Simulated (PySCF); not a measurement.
# MoI4−: ligand-field states

Aim: compute the ligand-field states of MoI4−.

Programs: PySCF 2.14.0, with routines of our own; each step states its level. All values are computed. Atoms count from 0.

## (1) The starting structure

5 atoms, charge -1, states of the metal's open shell are computed; geometry from: model geometry, bond lengths from ionic radii.

## (2) Ligand-field states: state-averaged CASSCF

The job: settings as JSON, then the geometry in Å.

```
{"job": {"kind": "lf", "basis": {"metal": "x2c-TZVPall", "ligand": "x2c-SVPall"}, "nevpt": true}, "charge": -1, "metal": "Mo", "open_shell": "d3"}
Mo     0.000000     0.000000     0.000000
I      1.518431     1.518431     1.518432
I     -1.518431    -1.518431     1.518432
I     -1.518431     1.518431    -1.518432
I      1.518431    -1.518431    -1.518432
```

Level: state-averaged CASSCF of the metal d shell, SC-NEVPT2 on the averaged canonical orbitals, state-interaction spin-orbit coupling.

Command:

```console
> OMP_NUM_THREADS=1 python lf_run.py task.json out
```

This one command runs all jobs of the session in turn.

The program printed:

```text
basis functions 207, electrons 255, active (3e, 5o)
stage 1: DIIS on the effective Fock matrix, level shift 0.30
cycle   1  E = -32492.8409214276  dE = -3.249e+04  max|g| = 1.060e+00
cycle   2  E = -32492.7118533700  dE =  1.291e-01  max|g| = 9.945e-01
cycle   3  E = -32494.0234164384  dE = -1.312e+00  max|g| = 7.528e-01
cycle   4  E = -32494.7161415198  dE = -6.927e-01  max|g| = 5.924e-02
cycle   5  E = -32494.7315495572  dE = -1.541e-02  max|g| = 2.901e-02
cycle   6  E = -32494.7363377961  dE = -4.788e-03  max|g| = 3.542e-02
cycle   7  E = -32494.7379956361  dE = -1.658e-03  max|g| = 2.397e-02
cycle   8  E = -32494.7386452686  dE = -6.496e-04  max|g| = 9.432e-03
cycle   9  E = -32494.7386243134  dE =  2.096e-05  max|g| = 1.137e-02
cycle  10  E = -32494.7386912625  dE = -6.695e-05  max|g| = 9.917e-03
cycle  11  E = -32494.7387324877  dE = -4.123e-05  max|g| = 8.175e-03
cycle  12  E = -32494.7387690322  dE = -3.654e-05  max|g| = 6.395e-03
cycle  13  E = -32494.7387821884  dE = -1.316e-05  max|g| = 5.520e-03
cycle  14  E = -32494.7387948794  dE = -1.269e-05  max|g| = 4.559e-03
cycle  15  E = -32494.7387989909  dE = -4.112e-06  max|g| = 4.175e-03
cycle  16  E = -32494.7388033643  dE = -4.373e-06  max|g| = 3.737e-03
cycle  17  E = -32494.7388075703  dE = -4.206e-06  max|g| = 3.277e-03
cycle  18  E = -32494.7388099896  dE = -2.419e-06  max|g| = 2.970e-03
cycle  19  E = -32494.7388122266  dE = -2.237e-06  max|g| = 2.644e-03
cycle  20  E = -32494.7388136611  dE = -1.435e-06  max|g| = 2.441e-03
cycle  21  E = -32494.7388146819  dE = -1.021e-06  max|g| = 2.275e-03
cycle  22  E = -32494.7388155524  dE = -8.705e-07  max|g| = 2.116e-03
cycle  23  E = -32494.7388162890  dE = -7.366e-07  max|g| = 1.964e-03
cycle  24  E = -32494.7388169072  dE = -6.182e-07  max|g| = 1.831e-03
cycle  25  E = -32494.7388174971  dE = -5.898e-07  max|g| = 1.696e-03
cycle  26  E = -32494.7388179899  dE = -4.928e-07  max|g| = 1.572e-03
stage 2: quasi-Newton rotations from the point of smallest gradient
cycle  29  E = -32494.7388201154  dE = -2.125e-06  max|g| = 7.904e-04
cycle  30  E = -32494.7388208260  dE = -7.106e-07  max|g| = 1.311e-04
cycle  31  E = -32494.7388208833  dE = -5.733e-08  max|g| = 5.323e-05
cycle  32  E = -32494.7388208885  dE = -5.140e-09  max|g| = 1.759e-05
cycle  33  E = -32494.7388208889  dE = -4.657e-10  max|g| = 4.284e-06
converged average energy = -32494.7388208889

 mult deg   label        CASSCF/cm-1   NEVPT2/cm-1
   4   3   4T1                 0.0           0.0
   2   2   2E               4966.5        1747.2
   4   3   4T2              6793.4        8208.7
   2   3   2T1              9780.5        8562.7
   2   3   2T2             11176.8        9738.8
   2   3   2T1             13656.1       11619.2
   4   3   4T1             14098.9       12941.1
   2   1   2A1             14526.4       14850.0
   2   3   2T2             17335.4       16659.3
   4   1   4A2             14445.9       17006.2
   2   2   2E              17806.1       17188.6
   2   3   2T1             18104.6       17593.2
   2   3   2T2             21389.1       20093.7
   2   3   2T2             24775.5       20877.5
   2   3   2T1             21933.3       21370.0
   2   1   2A2             25108.4       22028.9
   2   2   2E              24516.3       24470.1
   2   3   2T1             27314.2       25430.9
   2   2   2E              37663.2       31788.9
   2   3   2T2             39603.2       34272.2

spin-orbit levels / cm-1
      0.00  x4  4T1 0.91 2E 0.09
    238.68  x4  4T1 1.00
    238.72  x2  4T1 1.00
    247.03  x2  4T1 1.00
   2153.64  x4  2E 0.91 4T1 0.09
   8201.42  x4  4T2 0.82 2T2 0.09 2T1 0.09
   8240.64  x2  4T2 0.77 2T1 0.23
   8335.43  x4  4T2 0.85 2T1 0.12
   8464.41  x2  4T2 0.93 2T2 0.07
   8878.04  x4  2T1 0.78 4T2 0.20
   9021.38  x2  2T1 0.77 4T2 0.23
  10038.47  x2  2T2 0.92 4T2 0.07
  10259.06  x4  2T2 0.87 4T2 0.11
  11589.20  x4  2T1 0.84 4T1 0.15
  11754.88  x2  2T1 0.91 4T1 0.08
  13179.37  x2  4T1 0.90 2T1 0.07
  13268.66  x2  4T1 0.99
  13299.61  x4  4T1 0.99
  13434.26  x4  4T1 0.84 2T1 0.15
  15168.58  x2  2A1 0.96
```

Run time: 87 s. Hardware: 1 thread of Arm Neoverse V1, shared host; peak memory 0.69 GiB.

Warnings kept with the result: strongly covalent, metal-shell active space is small for this complex.

From this job:

| quantity | value |
| --- | --- |
| spin-orbit constant ζ | 363 cm⁻¹ |

Powder susceptibility:

| T (K) | χT (cm³ K/mol) | μ(eff) |
| --- | --- | --- |
| 2 | 0.763 | 2.47 |
| 5 | 0.772 | 2.48 |
| 10 | 0.787 | 2.51 |
| 20 | 0.818 | 2.56 |
| 30 | 0.848 | 2.60 |
| 50 | 0.911 | 2.70 |
| 75 | 1.000 | 2.83 |
| 100 | 1.099 | 2.96 |
| 150 | 1.282 | 3.20 |
| 200 | 1.417 | 3.37 |
| 250 | 1.510 | 3.48 |
| 300 | 1.577 | 3.55 |

The fields below are evaluated on a grid from the run's orbitals.

The spin density lies nearest to Mo0 83 %.

## (3) Ligand-field states: state-averaged CASSCF (angle to the S4 axis at 45°)

The job: settings as JSON, then the geometry in Å.

```
{"job": {"kind": "lf", "basis": {"metal": "x2c-TZVPall", "ligand": "x2c-SVPall"}, "nevpt": true, "reuse": true}, "charge": -1, "metal": "Mo", "open_shell": "d3"}
Mo     0.000000     0.000000     0.000000
I      1.315000     1.315000     1.859691
I     -1.315000    -1.315000     1.859691
I     -1.315000     1.315000    -1.859691
I      1.315000    -1.315000    -1.859691
```

Level: state-averaged CASSCF of the metal d shell, SC-NEVPT2 on the averaged canonical orbitals, state-interaction spin-orbit coupling.

The program printed:

```text
basis functions 207, electrons 255, active (3e, 5o)
start from the orbitals of the previous structure
stage 1: DIIS on the effective Fock matrix, level shift 0.30
cycle   1  E = -32491.2985070333  dE = -3.249e+04  max|g| = 7.834e+00
cycle   2  E = -32494.3508930813  dE = -3.052e+00  max|g| = 6.453e-01
cycle   3  E = -32494.6454795494  dE = -2.946e-01  max|g| = 2.657e-01
cycle   4  E = -32494.6952308667  dE = -4.975e-02  max|g| = 8.459e-02
cycle   5  E = -32494.7138203166  dE = -1.859e-02  max|g| = 4.209e-02
cycle   6  E = -32494.7176876616  dE = -3.867e-03  max|g| = 2.607e-02
cycle   7  E = -32494.7192167944  dE = -1.529e-03  max|g| = 1.773e-02
cycle   8  E = -32494.7199817005  dE = -7.649e-04  max|g| = 9.793e-03
cycle   9  E = -32494.7201884555  dE = -2.068e-04  max|g| = 7.753e-03
cycle  10  E = -32494.7202676177  dE = -7.916e-05  max|g| = 4.868e-03
...
cycle  32  E = -32494.7203218202  dE = -8.768e-10  max|g| = 5.759e-05
cycle  33  E = -32494.7203218210  dE = -7.894e-10  max|g| = 5.166e-05
cycle  34  E = -32494.7203218217  dE = -7.240e-10  max|g| = 4.454e-05
cycle  35  E = -32494.7203218223  dE = -6.003e-10  max|g| = 3.786e-05
cycle  36  E = -32494.7203218227  dE = -4.220e-10  max|g| = 3.223e-05
cycle  37  E = -32494.7203218230  dE = -2.947e-10  max|g| = 2.891e-05
cycle  38  E = -32494.7203218232  dE = -2.001e-10  max|g| = 2.635e-05
cycle  39  E = -32494.7203218234  dE = -1.855e-10  max|g| = 2.427e-05
cycle  40  E = -32494.7203218236  dE = -1.637e-10  max|g| = 2.150e-05
stage 2: quasi-Newton rotations from the point of smallest gradient
cycle  42  E = -32494.7203218241  dE = -4.802e-10  max|g| = 9.153e-06
converged average energy = -32494.7203218241

 mult deg   label        CASSCF/cm-1   NEVPT2/cm-1
   4   1   4A2                 0.0           0.0
   2   1   2B1              8680.8        6341.8
   2   1   2A1              8915.9        6778.4
   4   2   4E               6333.8        8022.3
   2   1   2A2             10337.6        9190.9
   2   1   2B2             11266.7        9623.7
   4   2   4E               9241.2       11543.8
   2   1   2A2             15471.2       13001.8
   2   1   2A1             14288.2       13718.3
   4   2   4E              16204.1       16126.1
   2   2   2E              15957.9       16344.7
   2   2   2E              17006.0       17458.4
   2   2   2E              18766.5       18997.1
   2   1   2B2             21452.8       19363.3
   4   1   4B2             15928.6       19508.7
   2   1   2B1             21659.0       20521.8
   2   2   2E              20574.7       21014.2
   2   2   2E              20888.5       21246.1
   2   2   2E              22580.4       23011.2
   4   1   4B1             19479.5       23570.7
   2   2   2E              25559.2       24791.8
   4   1   4A2             24526.0       24946.9
   2   2   2E              28699.2       26408.1
   2   1   2A1             24722.7       26580.1
   2   1   2A2             26649.5       28326.3
   2   1   2B2             27635.4       28905.5
   2   1   2B1             29186.0       30048.2
   2   1   2A2             29270.7       30874.7
   2   1   2B2             32255.4       31137.2
   2   1   2A1             29558.9       31161.7
   2   1   2B1             31963.2       31743.5
   2   2   2E              34041.3       32007.4
   2   1   2A2             33994.1       33081.7
   2   1   2B1             41810.0       37969.2
   2   1   2B2             43956.0       40320.6
   2   1   2A1             45761.1       41024.8
   2   2   2E              47160.9       44136.7

spin-orbit levels / cm-1
      0.00  x2  4A2 0.99
     90.81  x2  4A2 1.00
   6198.51  x2  2B1 0.90 4E 0.08
   6819.82  x2  2A1 0.95 4E 0.04
   8065.87  x2  4E 0.99
   8078.67  x2  4E 0.98
   8140.56  x2  4E 0.95 2A1 0.04
   8184.01  x2  4E 0.91 2B1 0.08
   9258.44  x2  2A2 0.99
   9619.02  x2  2B2 0.91 4E 0.07
  11593.85  x2  4E 0.98
  11604.49  x2  4E 0.98
  11725.45  x2  4E 0.96
  11763.93  x2  4E 0.92 2B2 0.06
  12787.69  x2  2A2 0.77 2A1 0.19
  14105.87  x2  2A1 0.79 2A2 0.19
  15998.00  x2  4E 0.84 2E 0.12
  16098.27  x2  4E 0.76 2E 0.20
  16144.57  x2  4E 0.95
  16436.03  x2  2E 0.49 4E 0.47
  16458.70  x2  4E 0.71 2E 0.27
  16475.07  x2  2E 0.85 4E 0.12
  17471.72  x2  2E 0.93
  17607.15  x2  2E 0.92 4B2 0.04
  19022.30  x2  2E 0.96
  19207.96  x2  2E 0.89 2B2 0.05
  19453.49  x2  2B2 0.91 2E 0.06
  19596.12  x2  4B2 0.90 2E 0.04
  19604.30  x2  4B2 0.91 2B1 0.04
  20665.53  x2  2B1 0.87 4B2 0.04 2E 0.03
```

Wall time 96 s (1 thread of Arm Neoverse V1, shared host); peak memory 0.7 GiB.

Warnings kept with the result: strongly covalent, metal-shell active space is small for this complex.

In short:

| quantity | value |
| --- | --- |
| spin-orbit constant ζ | 364 cm⁻¹ |

Powder susceptibility:

| T (K) | χT (cm³ K/mol) | μ(eff) |
| --- | --- | --- |
| 2 | 1.071 | 2.93 |
| 20 | 1.263 | 3.18 |
| 100 | 1.684 | 3.67 |
| 300 | 1.786 | 3.78 |

## (4) Ligand-field states: state-averaged CASSCF (angle to the S4 axis at 50°)

The job: settings as JSON, then the geometry in Å.

```
{"job": {"kind": "lf", "basis": {"metal": "x2c-TZVPall", "ligand": "x2c-SVPall"}, "nevpt": true, "reuse": true}, "charge": -1, "metal": "Mo", "open_shell": "d3"}
Mo     0.000000     0.000000     0.000000
I      1.424606     1.424606     1.690531
I     -1.424606    -1.424606     1.690531
I     -1.424606     1.424606    -1.690531
I      1.424606    -1.424606    -1.690531
```

Level: state-averaged CASSCF of the metal d shell, SC-NEVPT2 on the averaged canonical orbitals, state-interaction spin-orbit coupling.

The program printed:

```text
basis functions 207, electrons 255, active (3e, 5o)
start from the orbitals of the previous structure
stage 1: DIIS on the effective Fock matrix, level shift 0.30
cycle   1  E = -32493.4893832827  dE = -3.249e+04  max|g| = 4.617e+00
cycle   2  E = -32494.6033124985  dE = -1.114e+00  max|g| = 4.853e-01
cycle   3  E = -32494.7096073149  dE = -1.063e-01  max|g| = 1.930e-01
cycle   4  E = -32494.7293406880  dE = -1.973e-02  max|g| = 6.215e-02
cycle   5  E = -32494.7323526216  dE = -3.012e-03  max|g| = 2.965e-02
cycle   6  E = -32494.7338724808  dE = -1.520e-03  max|g| = 1.966e-02
cycle   7  E = -32494.7348352544  dE = -9.628e-04  max|g| = 1.229e-02
cycle   8  E = -32494.7350590065  dE = -2.238e-04  max|g| = 7.344e-03
cycle   9  E = -32494.7351219800  dE = -6.297e-05  max|g| = 4.420e-03
cycle  10  E = -32494.7351420317  dE = -2.005e-05  max|g| = 2.531e-03
...
cycle  30  E = -32494.7351539485  dE = -1.128e-10  max|g| = 2.458e-05
cycle  31  E = -32494.7351539486  dE = -4.729e-11  max|g| = 2.345e-05
cycle  32  E = -32494.7351539487  dE = -1.201e-10  max|g| = 2.243e-05
cycle  33  E = -32494.7351539488  dE = -1.237e-10  max|g| = 2.309e-05
cycle  34  E = -32494.7351539489  dE = -5.457e-11  max|g| = 2.340e-05
cycle  35  E = -32494.7351539490  dE = -1.710e-10  max|g| = 2.173e-05
cycle  36  E = -32494.7351539493  dE = -2.619e-10  max|g| = 1.553e-05
cycle  37  E = -32494.7351539495  dE = -1.601e-10  max|g| = 1.363e-05
cycle  38  E = -32494.7351539495  dE = -9.095e-11  max|g| = 1.225e-05
cycle  39  E = -32494.7351539496  dE = -8.731e-11  max|g| = 1.066e-05
cycle  40  E = -32494.7351539497  dE = -3.274e-11  max|g| = 9.324e-06
converged average energy = -32494.7351539497

 mult deg   label        CASSCF/cm-1   NEVPT2/cm-1
   4   1   4A2                 0.0           0.0
   4   2   4E               3252.5        4021.2
   2   1   2A1              7035.6        4284.5
   2   1   2B1              7068.5        4347.0
   2   1   2A2             10012.6        8842.5
   4   2   4E               7968.0        9765.9
   2   1   2B2             11335.4        9836.5
   2   1   2A2             14578.2       12311.7
   2   2   2E              12954.7       12469.9
   4   1   4B2             11272.7       13578.3
   2   2   2E              14217.6       13611.9
   4   2   4E              15010.7       14291.0
   2   1   2A1             14942.6       14936.0
   2   2   2E              16401.5       15345.4
   2   2   2E              19025.9       18813.1
   2   1   2B2             20073.3       18865.3
   4   1   4A2             19303.6       18881.5
   2   2   2E              19316.2       19201.5
   4   1   4B1             16807.5       19971.0
   2   1   2B1             20593.2       20133.9
   2   1   2A1             20529.2       21014.4
   2   2   2E              22014.5       21921.8
   2   1   2A2             22409.1       22765.4
   2   2   2E              23900.6       22828.2
   2   1   2B2             24070.5       23482.1
   2   2   2E              26868.5       23662.7
   2   1   2B1             26267.1       25659.2
   2   1   2B2             28184.6       25810.5
   2   1   2A2             25666.6       26291.1
   2   1   2B1             28312.7       27114.3
   2   1   2A1             26927.0       27584.0
   2   2   2E              30202.7       28446.3
   2   1   2A2             30266.2       28640.9
   2   1   2B1             39130.4       34093.6
   2   1   2A1             41619.4       36205.7
   2   1   2B2             41512.0       36914.2
   2   2   2E              42797.5       38269.2

spin-orbit levels / cm-1
      0.00  x2  4A2 0.98
    104.06  x2  4A2 1.00
   3621.18  x2  4E 0.64 2B1 0.35
   3922.45  x2  4E 0.72 2A1 0.27
   4103.62  x2  4E 1.00
   4116.02  x2  4E 0.99
   4616.10  x2  2A1 0.71 4E 0.27
   4844.37  x2  2B1 0.64 4E 0.35
   8875.92  x2  2A2 0.94 4E 0.05
   9355.77  x2  4E 0.54 2B2 0.45
   9814.10  x2  4E 0.97
   9851.62  x2  4E 0.97
   9928.66  x2  4E 0.94 2A2 0.05
  10482.84  x2  2B2 0.53 4E 0.45
  12232.68  x2  2A2 0.90 4E 0.07
  12513.62  x2  2E 0.95
  12535.46  x2  2E 0.92 4B2 0.05
  13310.24  x2  4B2 0.53 2E 0.41 2E 0.04
  13427.47  x2  4B2 0.49 2E 0.47
  13828.93  x2  2E 0.40 4B2 0.36 4E 0.21
  14025.57  x2  4E 0.43 2E 0.28 4B2 0.22
  14359.56  x2  4E 0.77 2E 0.08 4B2 0.06
  14397.88  x2  4E 0.73 2E 0.10 2E 0.09
  14476.89  x2  4E 0.53 2E 0.20 4B2 0.13
  14614.56  x2  4E 0.91 4B2 0.06
  15154.49  x2  2A1 0.91 4E 0.05 2A2 0.03
  15541.55  x2  2E 0.85 4E 0.13
  15612.77  x2  2E 0.85 4E 0.13
  18753.04  x2  2E 0.60 4A2 0.33 4B1 0.04
  18797.02  x2  2E 0.77 4A2 0.13 4B1 0.08
```

Run time: 93 s. Hardware: 1 thread of Arm Neoverse V1, shared host; peak memory 0.71 GiB.

Warnings kept with the result: strongly covalent, metal-shell active space is small for this complex.

In short:

| quantity | value |
| --- | --- |
| spin-orbit constant ζ | 363 cm⁻¹ |

Powder susceptibility:

| T (K) | χT (cm³ K/mol) | μ(eff) |
| --- | --- | --- |
| 2 | 1.039 | 2.88 |
| 20 | 1.203 | 3.10 |
| 100 | 1.621 | 3.60 |
| 300 | 1.753 | 3.75 |

## (5) Ligand-field states: state-averaged CASSCF (angle to the S4 axis at 60°)

The job: settings as JSON, then the geometry in Å.

```
{"job": {"kind": "lf", "basis": {"metal": "x2c-TZVPall", "ligand": "x2c-SVPall"}, "nevpt": true, "reuse": true}, "charge": -1, "metal": "Mo", "open_shell": "d3"}
Mo     0.000000     0.000000     0.000000
I      1.610540     1.610540     1.315000
I     -1.610540    -1.610540     1.315000
I     -1.610540     1.610540    -1.315000
I      1.610540    -1.610540    -1.315000
```

With the program's defaults for keys left out, this is: state-averaged CASSCF of the metal d shell, SC-NEVPT2 on the averaged canonical orbitals, state-interaction spin-orbit coupling.

The program printed:

```text
basis functions 207, electrons 255, active (3e, 5o)
start from the orbitals of the previous structure
stage 1: DIIS on the effective Fock matrix, level shift 0.30
cycle   1  E = -32491.3910660806  dE = -3.249e+04  max|g| = 7.049e+00
cycle   2  E = -32494.3549878753  dE = -2.964e+00  max|g| = 4.432e-01
cycle   3  E = -32494.6546540974  dE = -2.997e-01  max|g| = 1.859e-01
cycle   4  E = -32494.7050695196  dE = -5.042e-02  max|g| = 1.018e-01
cycle   5  E = -32494.7269007678  dE = -2.183e-02  max|g| = 5.499e-02
cycle   6  E = -32494.7321888130  dE = -5.288e-03  max|g| = 3.219e-02
cycle   7  E = -32494.7338643166  dE = -1.676e-03  max|g| = 2.155e-02
cycle   8  E = -32494.7347574299  dE = -8.931e-04  max|g| = 1.390e-02
cycle   9  E = -32494.7350032091  dE = -2.458e-04  max|g| = 8.828e-03
cycle  10  E = -32494.7350815284  dE = -7.832e-05  max|g| = 5.108e-03
...
cycle  35  E = -32494.7351539413  dE = -7.542e-09  max|g| = 2.582e-04
cycle  36  E = -32494.7351539549  dE = -1.366e-08  max|g| = 2.590e-04
cycle  37  E = -32494.7351539913  dE = -3.633e-08  max|g| = 2.468e-04
cycle  38  E = -32494.7351540217  dE = -3.045e-08  max|g| = 2.253e-04
cycle  39  E = -32494.7351540502  dE = -2.852e-08  max|g| = 1.790e-04
cycle  40  E = -32494.7351540634  dE = -1.320e-08  max|g| = 1.533e-04
stage 2: quasi-Newton rotations from the point of smallest gradient
cycle  42  E = -32494.7351541033  dE = -3.983e-08  max|g| = 5.591e-05
cycle  43  E = -32494.7351541093  dE = -5.977e-09  max|g| = 5.151e-05
cycle  44  E = -32494.7351541152  dE = -5.984e-09  max|g| = 1.022e-05
cycle  45  E = -32494.7351541154  dE = -1.965e-10  max|g| = 2.918e-06
converged average energy = -32494.7351541154

 mult deg   label        CASSCF/cm-1   NEVPT2/cm-1
   4   2   4E                  0.0           0.0
   2   1   2B1              5986.2        2904.3
   2   1   2A1              6351.1        3479.4
   4   1   4A2              3715.1        4513.2
   4   1   4B2              5635.0        7101.1
   2   2   2E               9870.3        8673.0
   2   2   2E              11247.2        9808.8
   4   1   4A2             12341.4       11120.4
   4   2   4E               9500.4       11344.8
   2   2   2E              14250.3       12123.3
   2   1   2A2             13489.6       13024.7
   2   1   2B2             14238.1       13843.2
   2   1   2A1             14467.5       14692.7
   2   1   2A2             16028.5       15197.5
   2   1   2B1             16975.4       16312.0
   2   1   2A2             17131.9       16501.0
   4   2   4E              17347.8       16677.1
   2   1   2B2             17458.9       16697.1
   2   2   2E              18923.6       18012.0
   4   1   4B1             15972.4       18900.1
   2   1   2B2             20930.6       19587.6
   2   2   2E              20708.2       20648.3
   2   1   2A2             21906.1       20818.1
   2   2   2E              21509.5       21359.9
   2   1   2A1             21915.6       21728.9
   2   1   2B1             24846.1       23441.4
   2   2   2E              26710.2       23742.7
   2   2   2E              24984.9       23933.0
   2   1   2B2             27323.5       24107.5
   2   1   2A1             26216.9       26491.3
   2   1   2B1             27561.7       26514.9
   2   1   2A2             28682.6       27467.1
   2   2   2E              29599.1       27606.1
   2   1   2A1             37649.0       32395.6
   2   1   2B1             42052.5       36560.5
   2   1   2B2             42033.6       36831.2
   2   2   2E              41669.2       37205.7

spin-orbit levels / cm-1
      0.00  x2  4E 0.95 2B1 0.04
    119.86  x2  4E 0.98
    182.60  x2  4E 1.00
    184.43  x2  4E 1.00
   3192.17  x2  2B1 0.95 4E 0.04
   3523.88  x2  2A1 0.87 4A2 0.11
   4678.41  x2  4A2 0.99
   4813.24  x2  4A2 0.88 2A1 0.11
   7160.33  x2  4B2 0.94
   7283.78  x2  4B2 0.97
   8823.22  x2  2E 0.97
   8893.82  x2  2E 0.96
   9934.00  x2  2E 0.92 4E 0.04
  10005.94  x2  2E 0.89 4E 0.05 4B2 0.03
  11026.81  x2  4A2 0.70 4E 0.16 2E 0.12
  11036.13  x2  4A2 0.64 4E 0.32
  11470.62  x2  4E 0.92
  11483.09  x2  4E 0.92
  11719.82  x2  4E 0.80 2E 0.08 4A2 0.06
  11814.92  x2  4E 0.63 4A2 0.24 2E 0.07
  12408.39  x2  2E 0.87 4A2 0.09
  12471.55  x2  2E 0.76 4A2 0.19
  13232.51  x2  2A2 0.96 4E 0.03
  14127.43  x2  2B2 0.95
  14909.12  x2  2A1 0.95
  15241.73  x2  2A2 0.89 4E 0.09
  16505.78  x2  2B1 0.86 4E 0.08
  16648.18  x2  2A2 0.79 4E 0.17 2A2 0.03
  16814.12  x2  4E 0.58 2B2 0.36
  16915.09  x2  4E 0.96
```

Wall time 97 s (1 thread of Arm Neoverse V1, shared host); peak memory 0.71 GiB.

Warnings kept with the result: strongly covalent, metal-shell active space is small for this complex.

In short:

| quantity | value |
| --- | --- |
| spin-orbit constant ζ | 364 cm⁻¹ |

Powder susceptibility:

| T (K) | χT (cm³ K/mol) | μ(eff) |
| --- | --- | --- |
| 2 | 0.809 | 2.54 |
| 20 | 0.879 | 2.65 |
| 100 | 1.327 | 3.26 |
| 300 | 1.695 | 3.68 |

(Continued in part 2 of 3.)
